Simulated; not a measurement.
# SrMn2As2 (P-3m1): equation of state

Aim: the bulk modulus of SrMn2As2 (P-3m1) from energies at several volumes around the relaxed one, with shape and atoms relaxed at each.

Program: an electronic-structure code. Level of theory: DFT r²SCAN, scalar-relativistic, plane waves, PAW. These are calculated values, not measurements.

## (1) The system as given

The structure is trigonal, space group P-3m1 (No. 164). The conventional cell has a = 4.293 Å, b = 4.293 Å, c = 7.278 Å, α = 90.00°, β = 90.00°, γ = 120.00°. Around Sr (site symmetry -3m) lie 6 As at 3.17 Å. Mn (site symmetry 3m) has 4 As at 2.52 to 2.61 Å as nearest neighbours. As (site symmetry 3m) is surrounded by 4 Mn at 2.52 to 2.61 Å and 3 Sr at 3.17 Å.

As a file:

```cif
data_structure
_symmetry_space_group_name_H-M 'P 1'
_symmetry_Int_Tables_number 1
_cell_length_a 4.2930
_cell_length_b 4.2930
_cell_length_c 7.2779
_cell_angle_alpha 90.000
_cell_angle_beta 90.000
_cell_angle_gamma 120.000
_cell_volume 116.16
loop_
_atom_site_label
_atom_site_type_symbol
_atom_site_fract_x
_atom_site_fract_y
_atom_site_fract_z
_atom_site_occupancy
Sr1 Sr 0.00000 0.00000 0.00000 1
Mn1 Mn 0.33333 0.66667 0.61681 1
Mn2 Mn 0.66667 0.33333 0.38319 1
As1 As 0.33333 0.66667 0.27101 1
As2 As 0.66667 0.33333 0.72899 1
```

An earlier run at r²SCAN left this cell at 23.232 Å³/atom and -0.01 GPa (10×10×6 mesh). The large moments point both ways and cancel.

Volume factors to run: 0.980, 1.020, 0.960, 1.040.

## (2) Volume × 0.980

Input file input.yaml:

```yaml
crystal:
  lattice:
    - [4.2641992236, 0.0, 0.0]
    - [-2.1320996118, 3.6929048545, 0.0]
    - [0.0, 0.0, 7.2290244441]
  atoms:
    - { symbol: Sr, position: [0.0, 0.0, -4.0e-10] }
    - { symbol: Mn, position: [0.3333333333, 0.6666666667, 0.6168052955], spin: 4.48 }
    - { symbol: Mn, position: [0.6666666667, 0.3333333333, 0.3831947043], spin: -4.48 }
    - { symbol: As, position: [0.3333333333, 0.6666666667, 0.2710086947] }
    - { symbol: As, position: [0.6666666667, 0.3333333333, 0.728991306] }
basis:
  ecutwfc: 500
  ecutrho_ratio: 4
kpoints:
  mp_grid: { grid: [10, 10, 6] }
hamiltonian:
  xc: r2scan
scf:
  occupations: { method: gaussian, width: 0.05 }
output:
  forces: true
  stress: true
  eigenvalues: true
  populations: true
magnetization:
  spin_polarized: true
relax:
  f_tol: 0.01
  max_steps: 40
  cell: { stress_tol: 0.1, fix: [volume] }
```

On the command line:

```
dft run input.yaml --threads 4 --pin off --max-ram 10240MiB --backend cpu --events-out ev --progress --plain --runs-dir out
```

The log of the run:

```text
Warning: RAYON_NUM_THREADS=4 ignored (pool sized by the plan → 4); use --threads N
Engine: dft, x86_64-unknown-linux-gnu
Pseudopotentials: kind: paw
Pseudopotential: Sr, paw, valence charge 10, recommended cutoff 500 eV (meta_gga), Sr.paw
Pseudopotential: Mn, paw, valence charge 15, recommended cutoff 500 eV (meta_gga), Mn.paw
Pseudopotential: As, paw, valence charge 15, recommended cutoff 500 eV (meta_gga), As.paw
Functional definition: r2SCAN
  parameter k0 = 0.174
  parameter k1 = 0.065
  parameter a1 = 4.9479
  exchange = r2scan_x(k0 = k0, k1 = k1, a1 = a1)
  correlation = r2scan_c
Crystal: 5 atoms, lattice volume = 113.837 Å³
Basis set: ecut = 500 eV, 2901 PW (Γ), exchange–correlation on 128×128×216 points (64 copies of the dense FFT grid, shifted against one another)
Bands: 48, of which v1, the nominal top of the filled ones, is band 35 counted from 1 (34 counted from 0)
Symmetry: 6 space group operations
Space group: P3m1 (ITA 156), of the structure as read, at distance tolerance 4.8e-5 Å
Magnetic group: BNS 164.87 (UNI 1317), of the structure as read, at distance tolerance 4.8e-5 Å
k-points: 72 of 600 (time reversal used)
Non-local potential: Sr, projectors of the file, l = 0: 3, l = 1: 2, l = 2: 2
Non-local potential: Mn, projectors of the file, l = 0: 3, l = 1: 2, l = 2: 3, l = 3: 1
Non-local potential: As, projectors of the file, l = 0: 2, l = 1: 2, l = 2: 3, l = 3: 1
PAW form: soft (Blöchl's): semilocal exchange-correlation on the pseudo side does not see the compensation charge
PAW frozen core: Sr, regenerated for the run's functional (the file was generated under x = pbe(κ = 0.804, μ = 0.2195149727645171), c = pbe(β = 0.06672455060314922))
PAW frozen core: Mn, regenerated for the run's functional (the file was generated under x = pbe(κ = 0.804, μ = 0.2195149727645171), c = pbe(β = 0.06672455060314922))
PAW frozen core: As, regenerated for the run's functional (the file was generated under x = pbe(κ = 0.804, μ = 0.2195149727645171), c = pbe(β = 0.06672455060314922))
PAW one-centre angular grid: Sr, 302 points (default); XC on 160 Gauss nodes
PAW one-centre angular grid: Mn, 590 points (default); XC on 160 Gauss nodes
PAW one-centre angular grid: As, 590 points (default); XC on 160 Gauss nodes
Initial density: superposition of atomic densities (chi_scale 0.1, normalization cell, long waves kept (reshape's long-wave potential 0.08 eV rms))
Starting moments: Σ|m| = 8.96 μB on 2 of 5 sites
Starting magnetic order: antiferromagnet; an inversion exchanges its spin sublattices: spin-degenerate at every k-point
Initial wavefunctions: pseudopotential atomic-orbital guess
Functional: x = r2scan, c = r2scan; τ floored in thin density (d = 2e-4 eV/Å³)
SCF iter   1: F=—  HF=-21096.388759 eV  |F-HF|=—  |Δ(HF+E_count)|=         —  Δρ=2.42e-2 (↑2.42e-2 ↓2.42e-2)  dr2=3.22e0  dr2_τ=2.09e-2  dr2_m=1.20e-1  M=0.000 μB ∫|m|=9.173 μB  β_m=0.30  ethr=3.10e-3  ⟨swp⟩=7.3  Hψ=31914  notcnv=0  defer=23
Mixer restart at iter 1: flushing history
preconditioner: auto → Kerker (q_TF=auto, 2.516 Å⁻¹)  [metal: Δε(μ)=0.026 eV  Ē_g=7.840 eV  σ=0.050 eV  W_gap=0.27  n_scr=34 (ndim 8)  ℏωp=17.7 eV  f_vac=0.000  D(μ)=0.23/eV (n_scr^D=0)]
spin=Collinear: Kerker preconditioning applied to the charge; magnetization (m = ρ↑ − ρ↓) channel mixes plain (no charge-response kernel on spin).
SCF iter   2: F=—  HF=-21096.731351 eV  |F-HF|=—  |Δ(HF+E_count)|=   3.43e-1  Δρ=1.65e-2 (↑1.65e-2 ↓1.65e-2)  dr2=2.07e0  dr2_τ=6.66e-3  dr2_m=3.92e-2  M=-0.000 μB ∫|m|=9.184 μB  β_m=0.30  ethr=3.10e-3  ⟨swp⟩=2.0  Hψ=8940  notcnv=0  defer=986  κ⁻¹=1.0e0(r=1)
preconditioner: auto → Resta (q_TF=auto, 2.516 Å⁻¹)  ε∞=6.0  [insulator: Δε(μ)=0.132 eV  Ē_g=7.936 eV  σ=0.050 eV  W_gap=0.94  n_scr=34 (ndim 8)  ℏωp=17.7 eV  f_vac=0.000  D(μ)=0.03/eV (n_scr^D=0)  ε∞_Penn≈6.0]
spin=Collinear: Resta preconditioning applied to the charge; magnetization (m = ρ↑ − ρ↓) channel mixes plain (no charge-response kernel on spin).
SCF iter   3: F=—  HF=-21096.901052 eV  |F-HF|=—  |Δ(HF+E_count)|=   1.70e-1  Δρ=6.05e-3 (↑6.05e-3 ↓6.05e-3)  dr2=2.66e-1  dr2_τ=1.41e-3  dr2_m=1.18e-2  M=0.000 μB ∫|m|=9.185 μB  β_m=0.30  ethr=2.96e-3  ⟨swp⟩=2.7  Hψ=9592  notcnv=0  defer=986  κ⁻¹=4.3e-2(r=2)
SCF iter   4: F=—  HF=-21096.908114 eV  |F-HF|=—  |Δ(HF+E_count)|=         —  Δρ=5.07e-3 (↑5.07e-3 ↓5.07e-3)  dr2=7.00e-2  dr2_τ=5.96e-4  dr2_m=1.62e-2  M=-0.000 μB ∫|m|=9.160 μB  β_m=0.30  ethr=3.80e-4  ⟨swp⟩=2.3  Hψ=8988  notcnv=0  defer=992
Mixer restart at iter 4: flushing history
SCF iter   5: F=—  HF=-21096.912233 eV  |F-HF|=—  |Δ(HF+E_count)|=   4.12e-3  Δρ=3.86e-3 (↑3.86e-3 ↓3.86e-3)  dr2=4.95e-2  dr2_τ=3.34e-4  dr2_m=8.68e-3  M=-0.000 μB ∫|m|=9.158 μB  β_m=0.30  ethr=1.00e-4  ⟨swp⟩=2.0  Hψ=7806  notcnv=0  defer=992  κ⁻¹=1.0e0(r=1)
SCF iter   6: F=—  HF=-21096.918719 eV  |F-HF|=—  |Δ(HF+E_count)|=   6.49e-3  Δρ=9.24e-4 (↑9.23e-4 ↓9.24e-4)  dr2=2.55e-3  dr2_τ=8.52e-5  dr2_m=4.77e-4  M=-0.000 μB ∫|m|=9.154 μB  β_m=0.30  ethr=7.08e-5  ⟨swp⟩=2.0  Hψ=9956  notcnv=0  defer=992  κ⁻¹=5.0e-3(r=2)
SCF iter   7: F=—  HF=-21096.919389 eV  |F-HF|=—  |Δ(HF+E_count)|=   6.70e-4  Δρ=7.43e-4 (↑7.43e-4 ↓7.43e-4)  dr2=1.29e-3  dr2_τ=1.82e-5  dr2_m=3.39e-4  M=-0.000 μB ∫|m|=9.154 μB  β_m=0.30  ethr=3.65e-6  ⟨swp⟩=1.0  Hψ=6928  notcnv=0  defer=992  κ⁻¹=2.1e-3(r=3)
SCF iter   8: F=—  HF=-21096.919754 eV  |F-HF|=—  |Δ(HF+E_count)|=   3.65e-4  Δρ=2.54e-4 (↑2.54e-4 ↓2.54e-4)  dr2=1.46e-4  dr2_τ=4.98e-6  dr2_m=3.51e-5  M=0.000 μB ∫|m|=9.156 μB  β_m=0.30  ethr=1.85e-6  ⟨swp⟩=2.0  Hψ=8660  notcnv=0  defer=992  κ⁻¹=1.2e-3(r=4)
SCF iter   9: F=—  HF=-21096.919834 eV  |F-HF|=—  |Δ(HF+E_count)|=   8.04e-5  Δρ=9.27e-5 (↑9.27e-5 ↓9.27e-5)  dr2=2.66e-5  dr2_τ=4.49e-7  dr2_m=9.09e-7  M=0.000 μB ∫|m|=9.156 μB  β_m=0.30  ethr=2.09e-7  ⟨swp⟩=2.0  Hψ=8776  notcnv=0  defer=992  κ⁻¹=1.1e-4(r=5)
SCF iter  10: F=—  HF=-21096.919851 eV  |F-HF|=—  |Δ(HF+E_count)|=   1.67e-5  Δρ=5.68e-5 (↑5.68e-5 ↓5.68e-5)  dr2=1.40e-5  dr2_τ=7.49e-7  dr2_m=2.79e-7  M=-0.000 μB ∫|m|=9.156 μB  β_m=0.30  ethr=3.81e-8  ⟨swp⟩=2.0  Hψ=8782  notcnv=0  defer=992  κ⁻¹=2.0e-5(r=6)
SCF iter  11: F=—  HF=-21096.919858 eV  |F-HF|=—  |Δ(HF+E_count)|=   6.72e-6  Δρ=1.87e-5 (↑1.87e-5 ↓1.87e-5)  dr2=1.27e-6  dr2_τ=2.77e-8  dr2_m=5.10e-8  M=0.000 μB ∫|m|=9.155 μB  β_m=0.30  ethr=2.00e-8  ⟨swp⟩=2.0  Hψ=8784  notcnv=0  defer=992  κ⁻¹=1.2e-6(r=7)
SCF iter  12: F=—  HF=-21096.919859 eV  |F-HF|=—  |Δ(HF+E_count)|=   1.35e-6  Δρ=7.78e-6 (↑7.78e-6 ↓7.77e-6)  dr2=2.48e-7  dr2_τ=3.21e-9  dr2_m=1.05e-8  M=-0.000 μB ∫|m|=9.156 μB  β_m=0.30  ethr=1.81e-9  ⟨swp⟩=2.0  Hψ=11232  notcnv=0  defer=992  κ⁻¹=3.2e-7(r=8)
SCF iter  13: F=—  HF=-21096.919859 eV  |F-HF|=—  |Δ(HF+E_count)|=   2.44e-7  Δρ=3.44e-6 (↑3.44e-6 ↓3.44e-6)  dr2=5.33e-8  dr2_τ=4.44e-10  dr2_m=1.11e-9  M=-0.000 μB ∫|m|=9.156 μB  β_m=0.30  ethr=3.54e-10  ⟨swp⟩=2.0  Hψ=8764  notcnv=0  defer=992  κ⁻¹=9.6e-8(r=8)
SCF iter  14: F=-21096.919860 eV  HF=-21096.919860 eV  |F-HF|=3.72e-9  |Δ(HF+E_count)|=   1.24e-8  Δρ=1.48e-6 (↑1.48e-6 ↓1.48e-6)  dr2=7.36e-9  dr2_τ=7.29e-11  dr2_m=3.03e-10  M=0.000 μB ∫|m|=9.156 μB  ethr=7.62e-11  ⟨swp⟩=10.4  Hψ=35000  notcnv=0
SCF 1 converged in 14 iterations: F = -21096.919860 eV  dr2 = 7.36e-9
relax step   1: F+E_penalty+E_count = -21096.91985950 eV  Δ(F+E_penalty+E_count) = +0.000e0 eV  max|allowed force component| = 5.106e-2 eV/Å  Δτ_max = 0.0000 Å  P = +1.196 GPa  Ω = 113.837 Å³  fix = [volume]  reactions: volume +1.196 GPa  (14 SCF iters, dr2 threshold 1.00e-7 eV, accepted)
[... 15 lines left out ...]
relax step   2: F+E_penalty+E_count = -21096.92011439 eV  Δ(F+E_penalty+E_count) = -2.549e-4 eV  max|allowed force component| = 5.002e-3 eV/Å  Δτ_max = 0.0062 Å  P = +1.156 GPa  Ω = 113.837 Å³  energy of the carried Pulay correction = +1.178e-16 eV  fix = [volume]  reactions: volume +1.156 GPa  (7 SCF iters, dr2 threshold 1.63e-7 eV, accepted)
[... 18 lines left out ...]
relax step   3: F+E_penalty+E_count = -21096.92011550 eV  Δ(F+E_penalty+E_count) = -1.104e-6 eV  max|allowed force component| = 5.118e-3 eV/Å  Δτ_max = 0.0000 Å  P = +1.156 GPa  Ω = 113.837 Å³  fix = [volume]  reactions: volume +1.156 GPa  stress off target by 3.18e-2 GPa on what of the cell is left free  SCF on the basis re-selected at this cell (its energy is not comparable with the rows above)  (12 SCF iters)
basis re-selected at this cell: Δ(F+E_penalty+E_count) = -1.104e-6 eV, ΔP = +0.000 GPa vs the last step (what re-selecting the basis moved, of the pressure what is left beyond the Pulay correction that the steps carried, after the strain that the cell walked since its last selection, with what the two solves' SCF thresholds leave and, on support functions, any second-order correction that the steps lacked; it is no measure of the basis error at this ecutwfc). This SCF's stress stands 3.18e-2 GPa from its target on what of the cell is left free (relax.cell.stress_tol is 1.00e-1 GPa) and its largest allowed force component is 5.12e-3 eV/Å (relax.f_tol is 1.00e-2 eV/Å): within both
SCF converged after 12 iterations
Stability not checked: this state was not tested for a lower state beside it, because the mixer in use, unlike msr1, does not test its closes by its own steps (another_mixer; see scf.mixing.algorithm and scf.lower_state_search)
Magnetization: 0.0000 μB (35.0000 up, 35.0000 down)
Absolute magnetization: 9.1691 μB (∫|ρ↑−ρ↓|, with the PAW one-centre terms)
Spin contamination: 4.6560 ħ² per cell (⟨S²⟩ above its minimum at these occupations)
Per-site moments (μB) at R_I (Å): [(6.741217263070142e-10, 1.296216949557418), (4.042707268050937, 1.0330526534318218), (-4.042707275435972, 1.0330526556833544), (0.003021569175057086, 1.0330526534318218), (-0.0030215675529600776, 1.0330526556833544)]
Free energy (F): -21096.920115 eV
Harris-Foulkes:  -21096.920115 eV  (|F-HF|=7.28e-12)
Internal energy: -21096.920115 eV  (E = F + TS)
E sigma→0 (E₀):  -21096.920115 eV
Fermi energy:    10.359714 eV
--- Per-component energies (eV) ---
  E_band       = -1230.462269
  E_kinetic    = 1054.152393
  E_local      = -9866.924604  (includes V_loc(G=0)·N_el)
  E_nonlocal   = -634.926069
  E_hartree    = 4545.961141
  E_xc         = -529.167943
  E_vxc        = -665.163203  (∫ρ·V_xc dr)
  E_paw        = -9043.861927  (= ΣΔE_a)
  E_vpaw       = -249.270338  (= ΣTr[D̂ρ^β])
  E_aug_tail   = -0.000023  (compensation charges beyond the density's cutoff)
  E_vtau       = 39.747421  (kinetic-family band-sum trace: ∫τ·v_τ [+ j·A + Jᵃ·Aᵃ] dr)
  E_ewald      = -6618.526146
  E_core_change = -3.626938  (= ΣΔE_core)
  E_smearing   = -0.000000  (= −TS)
  E_closure    = 0.000000  (closes the sum)
  Σ components = -21096.920115   (vs F -21096.920115, Δ=0.00e0)
--- Forces (eV/Å), atoms counted from 1 ---
  atom   1  Sr    -0.00000000     0.00000000     0.00000006
  atom   2  Mn     0.00000000     0.00000000     0.00511752
  atom   3  Mn     0.00000000     0.00000000    -0.00511751
  atom   4  As     0.00000000     0.00000000     0.00491568
  atom   5  As     0.00000000     0.00000000    -0.00491574
  max |Σ_I F_I| component: 5.60e-9 eV/Å
--- Stress (GPa, compression-positive) ---
        1.140042       0.000000       0.000000
       -0.000000       1.140042      -0.000000
        0.000000      -0.000000       1.187777
  P = ⅓ Tr σ = 1.1560 GPa (11.560 kbar)
--- Band table (eV; the first three rows and the last of 144) ---
  k-point 0 ↑: bands = ["-75.2647", "-69.5126", "-42.7812", "-42.7812", "-42.6718", "-37.0633", "-36.9852", "-36.9852", "-26.5328", "-25.5029", "-25.5024", "-25.5024", "-25.4992", "-25.4992", "-25.4881", "-25.4862", "-25.4862", "-25.4849", "-25.4849", "-8.0524", "-7.9059", "-7.9059", "-1.9602", "-0.8921", "5.2479", "5.7160", "5.7160", "6.1348", "6.3653", "6.3653", "8.0715", "8.0715", "9.3341", "10.1820", "10.1820", "11.5902", "11.5902", "11.7832", "12.2848", "13.1414", "13.2652", "13.2652", "13.8297", "13.8297", "13.9838", "14.8355", "14.8355", "16.4327"]
[... 3 lines left out ...]
--- Relaxed structure (2 steps of the walk, 2 accepted, 1 SCFs on fresh bases) ---
  F+E_penalty+E_count = -21096.92011550 eV   max|allowed force component| = 5.118e-3 eV/Å   (the final SCF, on the basis selected at the relaxed cell)
  cell:  # Å, volume = 113.8375 Å³
    - [4.265128039672889, -1.8074998218672324e-33, -6.873122680271531e-20]
    - [-2.1325640198364444, 3.6937092327500447, 3.436561340135726e-20]
    - [-1.1651888023327428e-19, -7.66055929244276e-34, 7.225876260663125]
  atoms:
    - { symbol: Sr, position: [-7.553500542538962e-26, 1.73840560054615e-35, -1.0019869649946804e-9] }
    - { symbol: Mn, position: [0.3333333333333333, 0.6666666666666666, 0.616732698122499] }
    - { symbol: Mn, position: [0.6666666666666666, 0.3333333333333333, 0.3832673020508059] }
    - { symbol: As, position: [0.3333333333333333, 0.6666666666666666, 0.270149117310419] }
    - { symbol: As, position: [0.6666666666666666, 0.3333333333333333, 0.7298508836182629] }
--- Löwdin populations: 5 sites ---
  site symbol       q [e]    m [muB]
     0     Sr      8.4085     0.0000
     1     Mn     14.0701     4.3816
     2     Mn     14.0701    -4.3816
     3     As     16.4314    -0.0381
     4     As     16.4314     0.0381
  spilling = 0.008408 (of n_electrons = 70.000000)
```

Run time: 79 s. Hardware: 4 threads of Intel Xeon 6975P-C (Granite Rapids), shared host; peak memory 1.3 GiB.

Relaxation path:

| step | energy from step 1 (meV/atom) | largest force component (eV/Å) | pressure (GPa) | volume (Å³/atom) |
| --- | --- | --- | --- | --- |
| 1 | 0.0 | 0.051 | 1.20 | 22.767 |
| 2 | -0.1 | 0.005 | 1.16 | 22.767 |
| 3 | -0.1 | 0.005 | 1.16 | 22.767 |

Step 1 is the start. Step 3 repeats the geometry before it on a plane-wave basis chosen anew for the final cell, which leaves the energy as it was. The run keeps the 6 symmetry operations that it found, so it can't reach a distortion that breaks them.

Result: volume 22.767 Å³/atom, pressure 1.16 GPa, gap on the mesh 0.36 eV, moments in the atoms' spheres Mn 4.04, -4.04 μB.

[end of part 1 of 4]
